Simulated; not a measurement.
# TaBe2: a trial structure relaxed

Aim: relax TaBe2 from this start, Th2Ag type (I4/mcm, No. 140), and see where it ends.

Program: an electronic-structure code. Level of theory: DFT PBE, scalar-relativistic, plane waves, PAW. These are calculated values, not measurements.

1 further run of the same task is left out (it didn't finish).

**1. The starting structure**

The structure is tetragonal, space group I4/mcm (No. 140). The conventional cell has a = 5.683 Å, b = 5.683 Å, c = 4.375 Å, α = 90.00°, β = 90.00°, γ = 90.00°. Around Ta (site symmetry 422) lie 2 Ta at 2.19 Å and 8 Be at 2.40 Å. Be (site symmetry m2m) is surrounded by 4 Ta at 2.40 Å and 3 Be at 2.55 to 2.64 Å.

Coordinates:

```xyz
6
Lattice="-2.8414 2.8414 2.1874 2.8414 -2.8414 2.1874 2.8414 2.8414 -2.1874" Properties=species:S:1:pos:R:3 pbc="T T T"
Ta    0.0000    0.0000    3.2812
Ta    0.0000    0.0000    1.0937
Be    3.7421    0.9007    0.0000
Be    1.9406    0.9007    2.1874
Be   -0.9007    1.9406    2.1874
Be    0.9007    1.9406    0.0000
```

This is candidate A: Th2Ag type (I4/mcm, No. 140).

**2. Quick check of gap, pressure and forces (candidate A)**

The input, input.yaml:

```yaml
crystal:
  lattice:
    - [-2.8413502868, 2.8413502868, 2.1874392143]
    - [2.8413502868, -2.8413502868, 2.1874392143]
    - [2.8413502868, 2.8413502868, -2.1874392143]
  atoms:
    - { symbol: Ta, position: [0.75, 0.75, 0.0] }
    - { symbol: Ta, position: [0.25, 0.25, 0.0] }
    - { symbol: Be, position: [0.1585, 0.6585, 0.817] }
    - { symbol: Be, position: [0.6585, 0.8415, 0.5] }
    - { symbol: Be, position: [0.8415, 0.3415, 0.183] }
    - { symbol: Be, position: [0.3415, 0.1585, 0.5] }
basis:
  ecutwfc: 420
kpoints:
  mp_grid: { grid: [6, 6, 6] }
hamiltonian:
  xc: pbe
scf:
  occupations: { method: gaussian, width: 0.1 }
  lower_state_search: "off"
output:
  forces: true
  stress: true
  eigenvalues: true
```

The run is started by

```bash
$ dft run input.yaml --threads 1 --pin off --max-ram 2560MiB --backend cpu --events-out ev --progress --plain --runs-dir out
```

Output, shortened:

```text
[...]
SCF converged after 7 iterations
Free energy (F): -20226.704368 eV
[...]
E sigma→0 (E₀):  -20226.691164 eV
Entropy (-TS):   -0.026407 eV (-4.401 meV/atom)
Fermi energy:    12.740900 eV
[...]
--- Forces (eV/Å), atoms counted from 1 ---
  atom   1  Ta     0.00000000     0.00000000     0.00000000
  atom   2  Ta     0.00000000    -0.00000000     0.00000000
  atom   3  Be    -0.50486609    -0.50486609     0.00000000
  atom   4  Be     0.50486609    -0.50486609     0.00000000
  atom   5  Be     0.50486609     0.50486609     0.00000000
  atom   6  Be    -0.50486609     0.50486609     0.00000000
[...]
--- Stress (GPa, compression-positive) ---
       26.254190      -0.000000       0.000000
       -0.000000      26.254190      -0.000000
       -0.000000      -0.000000      79.279131
  P = ⅓ Tr σ = 43.9292 GPa (439.292 kbar)
--- Band table (eV; the first three rows and the last of 30) ---
  k-point 0: bands = ["-54.3214", "-53.3581", "-24.1813", "-20.9679", "-20.9679", "-19.9794", "-19.9794", "-17.8152", "3.8804", "7.8382", "7.8382", "8.1320", "8.9309", "11.2795", "12.0198", "12.9489", "12.9489", "13.7558", "14.1034", "14.1034", "15.0790", "16.2086", "16.5359"]
[...]
```

Wall time 3 s (1 thread of Intel Xeon Platinum 8488C (Sapphire Rapids), shared host); peak memory 0.38 GiB.

From the probe: pressure 43.9 GPa, largest force 0.71 eV/Å, gap on this mesh none (metal). With stress or forces this large, a rough relaxation on a coarse mesh goes ahead of the careful one.

**3. Coarse relaxation (candidate A)**

input.yaml: that of step 2 with these lines changed.

```diff
@@ -25 +25,6 @@
   eigenvalues: true
+relax:
+  adjacent_minimum: "off"
+  f_tol: 0.04
+  max_steps: 70
+  cell: { stress_tol: 0.4 }
```

The run is started by

```bash
$ dft run input.yaml --threads 1 --pin off --max-ram 2560MiB --backend cpu --events-out ev --progress --plain --runs-dir out
```

Output:

```text
Warning: RAYON_NUM_THREADS=1 ignored (pool sized by the plan → 1); use --threads N
Engine: dft, x86_64-unknown-linux-gnu
Pseudopotentials: kind: paw
Pseudopotential: Ta, paw, valence charge 13, recommended cutoff 420 eV (normal), Ta.paw
Pseudopotential: Be, paw, valence charge 2, recommended cutoff 420 eV (normal), Be.paw
Functional definition: PBE
  parameter kappa = 0.804
  parameter beta = 0.06672455060314922
  exchange = pbe_x(kappa = kappa, mu = beta*pi^2/3)
  correlation = pbe_c(beta = beta)
Crystal: 6 atoms, lattice volume = 70.639 Å³
Basis set: ecut = 420 eV, 1399 PW (Γ), exchange–correlation on 64×64×64 points (8 copies of the dense FFT grid, shifted against one another)
Bands: 23, of which v1, the nominal top of the filled ones, is band 17 counted from 1 (16 counted from 0)
Symmetry: 16 space group operations
Space group: I4/mcm (ITA 140), of the structure as read, at distance tolerance 4.1e-5 Å
k-points: 30 of 216
Non-local potential: Ta, projectors of the file, l = 0: 3, l = 1: 2, l = 2: 2, l = 3: 1
Non-local potential: Be, projectors of the file, l = 0: 2, l = 1: 2, l = 2: 1
PAW form: soft (Blöchl's): semilocal exchange-correlation on the pseudo side does not see the compensation charge
PAW one-centre angular grid: Ta, 590 points (default); XC on 64 Gauss nodes
PAW one-centre angular grid: Be, 110 points (default); XC on 64 Gauss nodes
Initial density: superposition of atomic densities (neutral atoms: chi_scale 0, normalization atom), corrected by the library's trained network
Initial wavefunctions: pseudopotential atomic-orbital guess
Functional: x = pbe(κ = 0.804, μ = 0.2195149727645171), c = pbe(β = 0.06672455060314922)
SCF iter   1: F=—  HF=-20226.764500 eV  |F-HF|=—  |Δ(HF+E_count)|=         —  Δρ=1.89e-2  dr2=2.36e-1  ethr=1.77e-3  ⟨swp⟩=6.4  Hψ=3590  notcnv=0
preconditioner: auto → Kerker (q_TF=auto, 2.415 Å⁻¹)  [metal: Δε(μ)=0.019 eV  Ē_g=5.612 eV  σ=0.100 eV  W_gap=0.11  n_scr=16 (ndim 8)  ℏωp=18.7 eV  f_vac=0.000  D(μ)=3.79/eV (n_scr^D=34)]
SCF iter   2: F=—  HF=-20226.709954 eV  |F-HF|=—  |Δ(HF+E_count)|=   5.45e-2  Δρ=7.05e-3  dr2=2.78e-2  ethr=6.94e-4  ⟨swp⟩=1.4  Hψ=949  notcnv=0  defer=3
SCF iter   3: F=—  HF=-20226.705259 eV  |F-HF|=—  |Δ(HF+E_count)|=   4.70e-3  Δρ=2.16e-3  dr2=5.66e-3  ethr=8.17e-5  ⟨swp⟩=2.4  Hψ=1141  notcnv=0  defer=3
SCF iter   4: F=—  HF=-20226.704655 eV  |F-HF|=—  |Δ(HF+E_count)|=   6.05e-4  Δρ=1.19e-3  dr2=9.36e-4  ethr=1.66e-5  ⟨swp⟩=2.0  Hψ=872  notcnv=0  defer=3
SCF iter   5: F=—  HF=-20226.704435 eV  |F-HF|=—  |Δ(HF+E_count)|=   2.19e-4  Δρ=1.13e-4  dr2=1.64e-5  ethr=2.75e-6  ⟨swp⟩=1.9  Hψ=1049  notcnv=0  defer=3
SCF iter   6: F=—  HF=-20226.704368 eV  |F-HF|=—  |Δ(HF+E_count)|=   6.75e-5  Δρ=2.96e-5  dr2=7.08e-7  ethr=4.81e-8  ⟨swp⟩=2.1  Hψ=848  notcnv=0  defer=5
SCF iter   7: F=-20226.704368 eV  HF=-20226.704368 eV  |F-HF|=1.51e-8  |Δ(HF+E_count)|=   2.00e-7  Δρ=4.37e-6  dr2=2.45e-8  ethr=2.94e-10  ⟨swp⟩=8.8  Hψ=3106  notcnv=0
SCF 1 converged in 7 iterations: F = -20226.704368 eV  dr2 = 2.45e-8
relax step   1: F+E_penalty+E_count = -20226.70436771 eV  Δ(F+E_penalty+E_count) = +0.000e0 eV  max|allowed force component| = 5.049e-1 eV/Å  Δτ_max = 0.0000 Å  P = +43.929 GPa  Ω = 70.639 Å³  (7 SCF iters, dr2 threshold 1.00e-7 eV, accepted)
[... from here on, the SCF cycles and remarks between the steps are left out ...]
relax step   2: F+E_penalty+E_count = -20228.37396810 eV  Δ(F+E_penalty+E_count) = -1.670e0 eV  max|allowed force component| = 3.631e-1 eV/Å  Δτ_max = 0.0148 Å  P = +24.056 GPa  Ω = 76.558 Å³  energy of the carried Pulay correction = -1.919e-3 eV  (6 SCF iters, dr2 threshold 6.00e-7 eV, accepted)
relax step   3: F+E_penalty+E_count = -20229.23294858 eV  Δ(F+E_penalty+E_count) = -8.590e-1 eV  max|allowed force component| = 1.850e-1 eV/Å  Δτ_max = 0.0380 Å  P = +9.112 GPa  Ω = 82.440 Å³  energy of the carried Pulay correction = -3.679e-3 eV  (6 SCF iters, dr2 threshold 6.00e-7 eV, accepted)
relax step   4: F+E_penalty+E_count = -20229.47438783 eV  Δ(F+E_penalty+E_count) = -2.414e-1 eV  max|allowed force component| = 4.648e-2 eV/Å  Δτ_max = 0.0648 Å  P = +1.849 GPa  Ω = 85.649 Å³  energy of the carried Pulay correction = -4.584e-3 eV  (6 SCF iters, dr2 threshold 6.00e-7 eV, accepted)
relax step   5: F+E_penalty+E_count = -20229.49294349 eV  Δ(F+E_penalty+E_count) = -1.856e-2 eV  max|allowed force component| = 1.259e-1 eV/Å  Δτ_max = 0.0654 Å  P = +0.631 GPa  Ω = 85.196 Å³  energy of the carried Pulay correction = -4.458e-3 eV  (6 SCF iters, dr2 threshold 6.00e-7 eV, accepted)
relax step   6: F+E_penalty+E_count = -20229.53050258 eV  Δ(F+E_penalty+E_count) = -3.756e-2 eV  max|allowed force component| = 8.683e-2 eV/Å  Δτ_max = 0.0262 Å  P = +0.011 GPa  Ω = 85.948 Å³  energy of the carried Pulay correction = -4.666e-3 eV  (6 SCF iters, dr2 threshold 6.00e-7 eV, accepted)
relax step   7: F+E_penalty+E_count = -20229.64442949 eV  Δ(F+E_penalty+E_count) = -1.139e-1 eV  max|allowed force component| = 1.970e-1 eV/Å  Δτ_max = 0.0138 Å  P = -0.013 GPa  Ω = 85.268 Å³  energy of the carried Pulay correction = -4.478e-3 eV  (6 SCF iters, dr2 threshold 6.00e-7 eV, accepted)
relax step   8: F+E_penalty+E_count = -20229.98450004 eV  Δ(F+E_penalty+E_count) = -3.401e-1 eV  max|allowed force component| = 2.503e-1 eV/Å  Δτ_max = 0.0312 Å  P = +0.030 GPa  Ω = 84.577 Å³  energy of the carried Pulay correction = -4.286e-3 eV  (6 SCF iters, dr2 threshold 6.00e-7 eV, accepted)
relax step   9: F+E_penalty+E_count = -20230.34080747 eV  Δ(F+E_penalty+E_count) = -3.563e-1 eV  max|allowed force component| = 2.031e-1 eV/Å  Δτ_max = 0.0525 Å  P = +0.191 GPa  Ω = 83.515 Å³  energy of the carried Pulay correction = -3.986e-3 eV  (6 SCF iters, dr2 threshold 6.00e-7 eV, accepted)
relax step  10: F+E_penalty+E_count = -20230.60517091 eV  Δ(F+E_penalty+E_count) = -2.644e-1 eV  max|allowed force component| = 1.348e-1 eV/Å  Δτ_max = 0.0641 Å  P = +0.825 GPa  Ω = 82.226 Å³  energy of the carried Pulay correction = -3.617e-3 eV  (6 SCF iters, dr2 threshold 6.00e-7 eV, accepted)
relax step  11: F+E_penalty+E_count = -20230.78249797 eV  Δ(F+E_penalty+E_count) = -1.773e-1 eV  max|allowed force component| = 9.126e-2 eV/Å  Δτ_max = 0.0618 Å  P = +0.516 GPa  Ω = 81.350 Å³  energy of the carried Pulay correction = -3.363e-3 eV  (6 SCF iters, dr2 threshold 6.00e-7 eV, accepted)
relax step  12: F+E_penalty+E_count = -20230.94552856 eV  Δ(F+E_penalty+E_count) = -1.630e-1 eV  max|allowed force component| = 4.973e-2 eV/Å  Δτ_max = 0.0455 Å  P = +0.512 GPa  Ω = 79.772 Å³  energy of the carried Pulay correction = -2.897e-3 eV  (6 SCF iters, dr2 threshold 6.00e-7 eV, accepted)
relax step  13: F+E_penalty+E_count = -20231.10767951 eV  Δ(F+E_penalty+E_count) = -1.622e-1 eV  max|allowed force component| = 3.808e-3 eV/Å  Δτ_max = 0.0291 Å  P = +0.255 GPa  Ω = 77.608 Å³  energy of the carried Pulay correction = -2.243e-3 eV  (6 SCF iters, dr2 threshold 6.00e-7 eV, accepted)
relax step  14: F+E_penalty+E_count = -20231.38577190 eV  Δ(F+E_penalty+E_count) = -2.781e-1 eV  max|allowed force component| = 4.805e-2 eV/Å  Δτ_max = 0.0121 Å  P = -0.142 GPa  Ω = 74.784 Å³  energy of the carried Pulay correction = -1.360e-3 eV  (6 SCF iters, dr2 threshold 6.00e-7 eV, accepted)
relax step  15: F+E_penalty+E_count = -20231.61754003 eV  Δ(F+E_penalty+E_count) = -2.318e-1 eV  max|allowed force component| = 8.903e-2 eV/Å  Δτ_max = 0.0017 Å  P = +0.096 GPa  Ω = 71.404 Å³  energy of the carried Pulay correction = -2.568e-4 eV  (6 SCF iters, dr2 threshold 6.00e-7 eV, accepted)
relax step  16: F+E_penalty+E_count = -20231.66567626 eV  Δ(F+E_penalty+E_count) = -4.814e-2 eV  max|allowed force component| = 2.783e-1 eV/Å  Δτ_max = 0.0773 Å  P = +2.069 GPa  Ω = 67.124 Å³  energy of the carried Pulay correction = +1.217e-3 eV  (6 SCF iters, dr2 threshold 6.00e-7 eV, accepted)
relax step  17: F+E_penalty+E_count = -20231.69287062 eV  Δ(F+E_penalty+E_count) = -2.719e-2 eV  max|allowed force component| = 1.208e-1 eV/Å  Δτ_max = 0.0755 Å  P = -1.053 GPa  Ω = 69.361 Å³  energy of the carried Pulay correction = +4.356e-4 eV  (6 SCF iters, dr2 threshold 6.00e-7 eV, accepted)
relax step  18: F+E_penalty+E_count = -20231.69219282 eV  Δ(F+E_penalty+E_count) = +6.778e-4 eV  max|allowed force component| = 1.838e-1 eV/Å  Δτ_max = 0.0617 Å  P = -0.414 GPa  Ω = 68.625 Å³  energy of the carried Pulay correction = +6.898e-4 eV  (6 SCF iters, dr2 threshold 6.00e-7 eV, rejected (line search))
relax step  19: F+E_penalty+E_count = -20231.69794916 eV  Δ(F+E_penalty+E_count) = -5.079e-3 eV  max|allowed force component| = 4.021e-2 eV/Å  Δτ_max = 0.0248 Å  P = +2.580 GPa  Ω = 67.925 Å³  energy of the carried Pulay correction = +9.345e-4 eV  (6 SCF iters, accepted)
relax step  20: F+E_penalty+E_count = -20231.70524813 eV  Δ(F+E_penalty+E_count) = -7.299e-3 eV  max|allowed force component| = 7.647e-3 eV/Å  Δτ_max = 0.0025 Å  P = -0.040 GPa  Ω = 68.406 Å³  energy of the carried Pulay correction = +7.664e-4 eV  (6 SCF iters, dr2 threshold 6.00e-7 eV, accepted)
relax step  21: F+E_penalty+E_count = -20231.70554156 eV  Δ(F+E_penalty+E_count) = -2.934e-4 eV  max|allowed force component| = 1.093e-3 eV/Å  Δτ_max = 0.0014 Å  P = -0.005 GPa  Ω = 68.501 Å³  energy of the carried Pulay correction = +7.331e-4 eV  (6 SCF iters, dr2 threshold 6.00e-7 eV, accepted)
relax step  22: F+E_penalty+E_count = -20232.83425339 eV  Δ(F+E_penalty+E_count) = -1.129e0 eV  max|allowed force component| = 6.425e-3 eV/Å  Δτ_max = 0.0000 Å  P = +12.443 GPa  Ω = 68.501 Å³  stress off target by 3.51e1 GPa  SCF on the basis re-selected at this cell (its energy is not comparable with the rows above)  (6 SCF iters)
relax step  23: F+E_penalty+E_count = -20233.22480875 eV  Δ(F+E_penalty+E_count) = -3.906e-1 eV  max|allowed force component| = 1.025e-2 eV/Å  Δτ_max = 0.0071 Å  P = +9.252 GPa  Ω = 69.182 Å³  energy of the carried Pulay correction = -1.517e-4 eV  (5 SCF iters, dr2 threshold 6.00e-7 eV, accepted)
relax step  24: F+E_penalty+E_count = -20233.50701766 eV  Δ(F+E_penalty+E_count) = -2.822e-1 eV  max|allowed force component| = 2.541e-2 eV/Å  Δτ_max = 0.0116 Å  P = +6.092 GPa  Ω = 70.089 Å³  energy of the carried Pulay correction = -3.678e-4 eV  (6 SCF iters, dr2 threshold 6.00e-7 eV, accepted)
relax step  25: F+E_penalty+E_count = -20233.69370208 eV  Δ(F+E_penalty+E_count) = -1.867e-1 eV  max|allowed force component| = 6.628e-3 eV/Å  Δτ_max = 0.0017 Å  P = +3.561 GPa  Ω = 70.784 Å³  energy of the carried Pulay correction = -5.182e-4 eV  (6 SCF iters, dr2 threshold 6.00e-7 eV, accepted)
relax step  26: F+E_penalty+E_count = -20233.79476084 eV  Δ(F+E_penalty+E_count) = -1.011e-1 eV  max|allowed force component| = 6.007e-3 eV/Å  Δτ_max = 0.0030 Å  P = +1.656 GPa  Ω = 71.331 Å³  energy of the carried Pulay correction = -6.245e-4 eV  (6 SCF iters, dr2 threshold 6.00e-7 eV, accepted)
relax step  27: F+E_penalty+E_count = -20233.83635389 eV  Δ(F+E_penalty+E_count) = -4.159e-2 eV  max|allowed force component| = 4.446e-2 eV/Å  Δτ_max = 0.0079 Å  P = +2.572 GPa  Ω = 70.606 Å³  energy of the carried Pulay correction = -3.586e-4 eV  (6 SCF iters, dr2 threshold 6.00e-7 eV, accepted)
relax step  28: F+E_penalty+E_count = -20233.84137961 eV  Δ(F+E_penalty+E_count) = -5.026e-3 eV  max|allowed force component| = 5.472e-2 eV/Å  Δτ_max = 0.0100 Å  P = -1.629 GPa  Ω = 72.549 Å³  energy of the carried Pulay correction = -8.855e-4 eV  (6 SCF iters, dr2 threshold 6.00e-7 eV, accepted)
relax step  29: F+E_penalty+E_count = -20233.84683162 eV  Δ(F+E_penalty+E_count) = -5.452e-3 eV  max|allowed force component| = 4.893e-3 eV/Å  Δτ_max = 0.0070 Å  P = +0.004 GPa  Ω = 71.790 Å³  energy of the carried Pulay correction = -6.846e-4 eV  (6 SCF iters, dr2 threshold 6.00e-7 eV, accepted)
relax step  30: F+E_penalty+E_count = -20233.85238966 eV  Δ(F+E_penalty+E_count) = -5.558e-3 eV  max|allowed force component| = 5.048e-3 eV/Å  Δτ_max = 0.0000 Å  P = +0.052 GPa  Ω = 71.790 Å³  stress off target by 3.58e-1 GPa  SCF on the basis re-selected at this cell (its energy is not comparable with the rows above)  (6 SCF iters)
basis re-selected at this cell: Δ(F+E_penalty+E_count) = -5.558e-3 eV, ΔP = +0.048 GPa vs the last step (what re-selecting the basis moved, of the pressure what is left beyond the Pulay correction that the steps carried, after the strain that the cell walked since its last selection, with what the two solves' SCF thresholds leave and, on support functions, any second-order correction that the steps lacked; it is no measure of the basis error at this ecutwfc). The dense FFT grid was sized anew with the basis: this SCF ran on 36×36×36 points, the steps before it on 32×32×32, so part of this shift can come from that change (see relax.cell in the input reference). This SCF's stress stands 3.58e-1 GPa from its target on what of the cell is left free (relax.cell.stress_tol is 4.00e-1 GPa) and its largest allowed force component is 5.05e-3 eV/Å (relax.f_tol is 4.00e-2 eV/Å): within both
SCF converged after 6 iterations
Free energy (F): -20233.852390 eV
Harris-Foulkes:  -20233.852390 eV  (|F-HF|=3.64e-12)
Internal energy: -20233.841224 eV  (E = F + TS)
E sigma→0 (E₀):  -20233.846807 eV
Entropy (-TS):   -0.011166 eV (-1.861 meV/atom)
Fermi energy:    12.834636 eV
--- Per-component energies (eV) ---
  E_band       = -306.634778
  E_kinetic    = 812.089457
  E_local      = -1662.234155  (includes V_loc(G=0)·N_el)
  E_nonlocal   = 48.993352
  E_hartree    = 607.525220
  E_xc         = -514.224460
  E_vxc        = -488.881187  (∫ρ·V_xc dr)
  E_paw        = -17031.644587  (= ΣΔE_a)
  E_vpaw       = -231.653007  (= ΣTr[D̂ρ^β])
  E_aug_tail   = 0.000317  (compensation charges beyond the density's cutoff)
  E_ewald      = -2494.346367
  E_smearing   = -0.011166  (= −TS)
  E_closure    = -0.000000  (closes the sum)
  Σ components = -20233.852390   (vs F -20233.852390, Δ=0.00e0)
--- Forces (eV/Å), atoms counted from 1 ---
  atom   1  Ta     0.00000000     0.00000000     0.00000000
  atom   2  Ta    -0.00000000     0.00000000     0.00000000
  atom   3  Be    -0.00504846    -0.00504846     0.00000000
  atom   4  Be     0.00504846    -0.00504846     0.00000000
  atom   5  Be     0.00504846     0.00504846     0.00000000
  atom   6  Be    -0.00504846     0.00504846    -0.00000000
  max |Σ_I F_I| component: 6.94e-18 eV/Å
--- Stress (GPa, compression-positive) ---
       -0.100617       0.000000       0.000000
        0.000000      -0.100617       0.000000
       -0.000000       0.000000       0.357696
  P = ⅓ Tr σ = 0.0522 GPa (0.522 kbar)
--- Band table (eV; the first three rows and the last of 30) ---
  k-point 0: bands = ["-54.9477", "-54.8791", "-21.6722", "-21.6722", "-21.5766", "-21.4561", "-21.1393", "-21.1393", "3.3499", "9.4018", "9.4018", "9.5518", "9.6415", "9.6621", "10.8858", "10.9666", "11.0959", "14.3934", "14.9658", "14.9658", "15.7481", "15.7481", "16.4485"]
  k-point 1: bands = ["-54.9391", "-54.8876", "-21.6913", "-21.5584", "-21.5303", "-21.4732", "-21.2971", "-21.1263", "3.8069", "8.0708", "9.0330", "9.9843", "10.0062", "10.4157", "10.7056", "11.8223", "12.0740", "12.8024", "14.7392", "14.7891", "14.8747", "15.4218", "15.4400"]
  k-point 2: bands = ["-54.9219", "-54.9045", "-21.7291", "-21.6017", "-21.5217", "-21.5072", "-21.2371", "-21.1000", "5.0087", "7.0935", "8.6099", "9.2288", "9.9096", "10.4335", "10.7179", "10.9523", "13.5474", "13.6688", "14.4109", "14.6243", "15.0088", "15.4060", "15.5707"]
  k-point 29: bands = ["-54.9475", "-54.8794", "-21.6730", "-21.6730", "-21.5971", "-21.4347", "-21.1380", "-21.1380", "5.5437", "5.9514", "7.9600", "8.5021", "10.5793", "11.0549", "11.0549", "11.5913", "11.5913", "12.2023", "13.1430", "14.1783", "14.1783", "17.4585", "18.2767"]
--- Relaxed structure (28 steps of the walk, 27 accepted, 2 SCFs on fresh bases) ---
  F+E_penalty+E_count = -20233.85238966 eV   max|allowed force component| = 5.048e-3 eV/Å   (the final SCF, on the basis selected at the relaxed cell)
  cell:  # Å, volume = 71.7898 Å³
    - [-2.084098364445862, 2.084098364445862, 4.132059733977736]
    - [2.084098364445862, -2.084098364445862, 4.132059733977736]
    - [2.084098364445862, 2.084098364445862, -4.132059733977736]
  atoms:
    - { symbol: Ta, position: [0.7500000000000001, 0.7500000000000001, -1.9078995249590278e-20] }
    - { symbol: Ta, position: [0.25, 0.25, -1.9078995249590278e-20] }
    - { symbol: Be, position: [0.17409499904316672, 0.6740949990431667, 0.8481899980863334] }
    - { symbol: Be, position: [0.6740949990431667, 0.8259050009568336, 0.5000000000000001] }
    - { symbol: Be, position: [0.8259050009568334, 0.3259050009568334, 0.1518100019136667] }
    - { symbol: Be, position: [0.32590500095683345, 0.17409499904316664, 0.5000000000000001] }
```

Wall time 84 s (1 thread of Intel Xeon Platinum 8488C (Sapphire Rapids), shared host); peak memory 0.41 GiB.

Relaxation path:

| step | E - E(step 1) (eV/cell) | largest force component (eV/Å) | pressure (GPa) | volume (Å³) |
| --- | --- | --- | --- | --- |
| 1 | 0.0000 | 0.5049 | 43.93 | 70.64 |
| 2 | -1.6696 | 0.3631 | 24.06 | 76.56 |
| 3 | -2.5286 | 0.1850 | 9.11 | 82.44 |
| 4 | -2.7700 | 0.0465 | 1.85 | 85.65 |
| 5 | -2.7886 | 0.1259 | 0.63 | 85.20 |
| 6 | -2.8261 | 0.0868 | 0.01 | 85.95 |
| 7 | -2.9401 | 0.1970 | -0.01 | 85.27 |
| 8 | -3.2801 | 0.2503 | 0.03 | 84.58 |
| 9 | -3.6364 | 0.2031 | 0.19 | 83.51 |
| 10 | -3.9008 | 0.1348 | 0.82 | 82.23 |
| 11 | -4.0781 | 0.0913 | 0.52 | 81.35 |
| 12 | -4.2412 | 0.0497 | 0.51 | 79.77 |
| 13 | -4.4033 | 0.0038 | 0.25 | 77.61 |
| 14 | -4.6814 | 0.0480 | -0.14 | 74.78 |
| 15 | -4.9132 | 0.0890 | 0.10 | 71.40 |
| 16 | -4.9613 | 0.2783 | 2.07 | 67.12 |
| 17 | -4.9885 | 0.1208 | -1.05 | 69.36 |
| 18 | -4.9878 | 0.1838 | -0.41 | 68.63 |
| 19 | -4.9936 | 0.0402 | 2.58 | 67.92 |
| 20 | -5.0009 | 0.0076 | -0.04 | 68.41 |
| 21 | -5.0012 | 0.0011 | 0.00 | 68.50 |
| 22 | -6.1299 | 0.0064 | 12.44 | 68.50 |
| 23 | -6.5204 | 0.0103 | 9.25 | 69.18 |
| 24 | -6.8027 | 0.0254 | 6.09 | 70.09 |
| 25 | -6.9893 | 0.0066 | 3.56 | 70.78 |
| 26 | -7.0904 | 0.0060 | 1.66 | 71.33 |
| 27 | -7.1320 | 0.0445 | 2.57 | 70.61 |
| 28 | -7.1370 | 0.0547 | -1.63 | 72.55 |
| 29 | -7.1425 | 0.0049 | 0.00 | 71.79 |
| 30 | -7.1480 | 0.0050 | 0.05 | 71.79 |

Step 1 is the start. Steps 22, 30 each repeat the geometry before them on a plane-wave basis chosen anew, so the energy can jump there without any move. Step 18 was tried and not accepted.

Lengths and angles in the start's conventional setting:

|  | before | after | change |
| --- | --- | --- | --- |
| a (Å) | 5.683 | 4.168 | -26.7 % |
| b (Å) | 5.683 | 4.168 | -26.7 % |
| c (Å) | 4.375 | 8.264 | +88.9 % |
| volume (Å³/atom) | 11.77 | 11.96 | +1.6 % |
| shortest distance (Å) | 2.187 | 2.052 | -6.2 % |
| space group (0.01 Å) | I4/mcm | I4/mcm | same |

The run keeps the 16 symmetry operations of the start, so it could not have lowered the symmetry.

(Part 1 of 2 ends here.)
